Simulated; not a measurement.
# Sc3B2Br3: from a guess to a relaxed structure

Where does this trial cell of Sc3B2Br3 go when cell and atoms are let free?

Program: an electronic-structure code. Level of theory: DFT PBE, scalar-relativistic, plane waves, PAW. These are calculated values, not measurements.

## (1) Starting point

The structure is hexagonal, space group P-6m2 (No. 187). The conventional cell has a = 6.677 Å, b = 6.677 Å, c = 4.622 Å, α = 90.00°, β = 90.00°, γ = 120.00°. Sc (site symmetry mm2) is surrounded by 2 B at 2.38 Å and 4 Br at 2.83 Å. B (site symmetry 3m) is surrounded by 1 B at 1.92 Å and 3 Sc at 2.38 Å. Br (site symmetry mm2) is surrounded by 2 Br at 2.73 Å and 4 Sc at 2.83 Å.

Coordinates:

```cif
data_structure
_symmetry_space_group_name_H-M 'P 1'
_symmetry_Int_Tables_number 1
_cell_length_a 6.6773
_cell_length_b 6.6773
_cell_length_c 4.6224
_cell_angle_alpha 90.000
_cell_angle_beta 90.000
_cell_angle_gamma 120.000
_cell_volume 178.48
loop_
_atom_site_label
_atom_site_type_symbol
_atom_site_fract_x
_atom_site_fract_y
_atom_site_fract_z
_atom_site_occupancy
Sc1 Sc 0.52137 0.47863 0.00000 1
Sc2 Sc 0.52137 0.04275 0.00000 1
Sc3 Sc 0.95725 0.47863 0.00000 1
B1 B 0.33333 0.66667 0.79254 1
B2 B 0.33333 0.66667 0.20746 1
Br1 Br 0.80294 0.19706 0.50000 1
Br2 Br 0.80294 0.60589 0.50000 1
Br3 Br 0.39411 0.19706 0.50000 1
```

A structure generator made this guess: random cell by space group and Wyckoff sites (P-6m2, No. 187). The dimensions are guesses.

## (2) The guess as it stands, on a coarse mesh

input.yaml reads:

```yaml
crystal:
  lattice:
    - [6.67732233, 0.0, 0.0]
    - [-3.33866117, 5.78273077, 0.0]
    - [0.0, 0.0, 4.62235052]
  atoms:
    - { symbol: Sc, position: [0.52137395, 0.47862605, 0.0] }
    - { symbol: Sc, position: [0.52137395, 0.0427479, 0.0] }
    - { symbol: Sc, position: [0.9572521, 0.47862605, 0.0] }
    - { symbol: B, position: [0.33333333, 0.66666667, 0.79253922] }
    - { symbol: B, position: [0.33333333, 0.66666667, 0.20746078] }
    - { symbol: Br, position: [0.80294288, 0.19705712, 0.5] }
    - { symbol: Br, position: [0.80294288, 0.60588575, 0.5] }
    - { symbol: Br, position: [0.39411425, 0.19705712, 0.5] }
basis:
  ecutwfc: 420
kpoints:
  mp_grid: { grid: [3, 3, 4] }
hamiltonian:
  xc: pbe
scf:
  occupations: { method: gaussian, width: 0.1 }
  lower_state_search: "off"
output:
  forces: true
  stress: true
  eigenvalues: true
```

Command:

```console
$ dft run input.yaml --threads 1 --pin off --max-ram 2560MiB --backend cpu --events-out ev --progress --plain --runs-dir out
```

The log of the run, cut to the lines that bear on the results:

```text
[...]
SCF converged after 8 iterations
Free energy (F): -15066.993996 eV
[...]
E sigma→0 (E₀):  -15066.985322 eV
Entropy (-TS):   -0.017347 eV (-2.168 meV/atom)
Fermi energy:    7.263242 eV
[...]
--- Forces (eV/Å), atoms counted from 1 ---
  atom   1  Sc    -1.16238091     0.67110093     0.00000000
  atom   2  Sc     0.00000000    -1.34220186    -0.00000000
  atom   3  Sc     1.16238091     0.67110093    -0.00000000
  atom   4  B     -0.00000000     0.00000000     1.82618250
  atom   5  B      0.00000000     0.00000000    -1.82618250
  atom   6  Br     4.42525700    -2.55492332    -0.00000000
  atom   7  Br    -0.00000000     5.10984664    -0.00000000
  atom   8  Br    -4.42525699    -2.55492332     0.00000000
[...]
--- Stress (GPa, compression-positive) ---
       16.214536      -0.000000       0.000000
       -0.000000      16.214536      -0.000000
        0.000000      -0.000000     -16.044167
  P = ⅓ Tr σ = 5.4616 GPa (54.616 kbar)
--- Band table (eV; the first three rows and the last of 9) ---
[...]
```

Wall time 2.9 s (1 thread of INTEL XEON PLATINUM 8581C at 2.30GHz (Emerald Rapids), shared host); peak memory 0.42 GiB.

Read-out: pressure 5.5 GPa, largest force 5.11 eV/Å, gap on this mesh none (metal). A cheap, loose relaxation comes first.

(Continued in part 2 of 3.)
